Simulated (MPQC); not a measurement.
# InH3F− ([InFH3]-) at UBPW91/3-21G

What is the energy change on altering one bond length of InH3F− ([InFH3]-) at UBPW91/3-21G? 

Program for the calculation: MPQC 2.3.1.

7 further runs of the same task are left out: 2 that didn't finish, 5 set aside as unsound or not needed.

### Step 1. Starting point

InH3F−: 5 atoms, total charge -1, spin state singlet. As SMILES, `[H][In-]([H])([H])[F]`. Geometry: a GFN2-xTB relaxation, a rough one for these elements and not checked as a minimum.

Bond lengths: In1–F2 2.018 Å, In1–H3 1.705 Å, In1–H4 1.704 Å, In1–H5 1.706 Å. Angles: F2–In1–H3 105.4°, F2–In1–H4 105.3°, F2–In1–H5 105.1°, H3–In1–H4 113.6°, H3–In1–H5 113.4°, H4–In1–H5 113.0°.

### Step 2. A single-point energy at UBPW91/3-21G

mol.in

```
molecule<Molecule>: (
   symmetry = c1
   unit = angstrom
   { atoms geometry } = {
      In [ 0.001730     0.003130    -0.134360 ]
      F  [ 0.009540    -0.019260     1.883540 ]
      H  [ 1.643850     0.009670    -0.593190 ]
      H  [ -0.832240     1.425350    -0.564970 ]
      H  [ -0.822880    -1.418880    -0.591010 ]
   }
)
basis<GaussianBasisSet>: (
   name = "3-21G"
   molecule = $:molecule
   basisdir = "."
   puream = yes
)
mpqc: (
   checkpoint = no
   savestate = no
   restart = no
   do_energy = yes
   do_gradient = no
   optimize = no
   mole<UKS>: (
      molecule = $:molecule
      basis = $:basis
      total_charge = -1
      multiplicity = 1
      memory = 1000000000
      print_evals = yes
      maxiter = 100
      functional<StdDenFunctional>: ( name = "BPW91" )
      integrator<RadialAngularIntegrator>: ( grid = medium )
   )
)
```

The basis set 3-21G is read from a file made from the Basis Set Exchange's data (not shown).

Launch:

```bash
$ mpqc mol.in > mol.out
```

Standard output:

```text
MPQC: Massively Parallel Quantum Chemistry
[...]
  USCF::init: total charge = -1
[...]
  WARNING: BeckeIntegrationWeight usually uses the atomic maximum
           probability radius, however this is not available for
[...]
  Integrated electron density error = 0.045411318044
  iter     1 energy = -5815.2453779944 delta = 3.85438e-01
[...]
  Integrated electron density error = 0.002269012612
  iter    17 energy = -5818.6737875190 delta = 1.77611e-05
  Integrated electron density error = 0.002269051187
  iter    18 energy = -5818.6737875564 delta = 5.77755e-06
  Integrated electron density error = 0.002269071311
  iter    19 energy = -5818.6737875352 delta = 2.95870e-06
  Integrated electron density error = 0.002269071004
  iter    20 energy = -5818.6737875347 delta = 1.08852e-06
[...]
  <S^2>      = -0.000000
  total scf energy = -5818.6737875347
Value of the MolecularEnergy: -5818.6737875347
[...]
        symmetry = c1
[...]
        nbasis = 46
[...]
      nalpha = 31
      nbeta = 31
[...]
```

It took 23 s on 1 thread of Intel Xeon at 2.50GHz (Skylake/Cascade Lake), shared host.

### Step 3. The distorted shape

mol.in

```
molecule<Molecule>: (
  symmetry = c1
  unit = angstrom
  { atoms geometry } = {
    In [ 0.418710 -0.707971 0.080942 ]
    F  [ 0.426520 -0.730361 2.098842 ]
    H  [ 2.060830 -0.701431 -0.377888 ]
    H  [ -0.832240 1.425350 -0.564970 ]
    H  [ -0.405900 -2.129981 -0.375708 ]
  }
)
basis<GaussianBasisSet>: (
  name = "3-21G"
  molecule = $:molecule
  basisdir = "."
  puream = yes
)
mpqc: (
  checkpoint = no
  savestate = no
  restart = no
  do_energy = yes
  do_gradient = no
  optimize = no
  mole<UKS>: (
    molecule = $:molecule
    basis = $:basis
    total_charge = -1
    multiplicity = 1
    memory = 1000000000
    print_evals = yes
    maxiter = 100
    functional<StdDenFunctional>: ( name = "BPW91" )
    integrator<RadialAngularIntegrator>: ( grid = medium )
  )
)
```

The basis set 3-21G is read from a file made from the Basis Set Exchange's data (not shown).

Launch:

```bash
$ mpqc -o mol.out mol.in
```

Standard output:

```text
MPQC: Massively Parallel Quantum Chemistry
[...]
  USCF::init: total charge = -1
[...]
  WARNING: BeckeIntegrationWeight usually uses the atomic maximum
           probability radius, however this is not available for
[...]
  Integrated electron density error = 0.045198949020
  iter     1 energy = -5814.9375279785 delta = 3.84287e-01
[...]
  Integrated electron density error = 0.002279330665
  iter    20 energy = -5818.6425956474 delta = 1.84022e-05
  Integrated electron density error = 0.002279319483
  iter    21 energy = -5818.6426136868 delta = 8.44450e-06
  Integrated electron density error = 0.002279311378
  iter    22 energy = -5818.6426136986 delta = 3.73599e-06
  Integrated electron density error = 0.002279315503
  iter    23 energy = -5818.6426137136 delta = 1.86426e-06
[...]
  <S^2>      = -0.000000
  total scf energy = -5818.6426137136
Value of the MolecularEnergy: -5818.6426137136
[...]
        symmetry = c1
[...]
        nbasis = 46
[...]
      nalpha = 31
      nbeta = 31
[...]
```

It took 28 s on 1 thread of Intel Xeon at 2.50GHz (Skylake/Cascade Lake), shared host; peak memory 0.3 GiB.

### Step 4. Results

Level: UBPW91/3-21G.

| quantity | value |
| --- | --- |
| first shape: total energy | -5818.67379 Eh |
| distorted shape: total energy | -5818.64261 Eh |
| energy change with the In1–H4 bond stretched from 1.704 to 2.556 Å | 0.848 eV |

In words: With the In1–H4 bond stretched from 1.704 to 2.556 Å the energy rises by 0.85 eV (81.8 kJ/mol). The first shape isn't relaxed at this level, so the change isn't measured from a minimum. Relativity is left out (first shape) although the molecule holds a heavy atom. Relativity is left out (distorted shape) although the molecule holds a heavy atom.
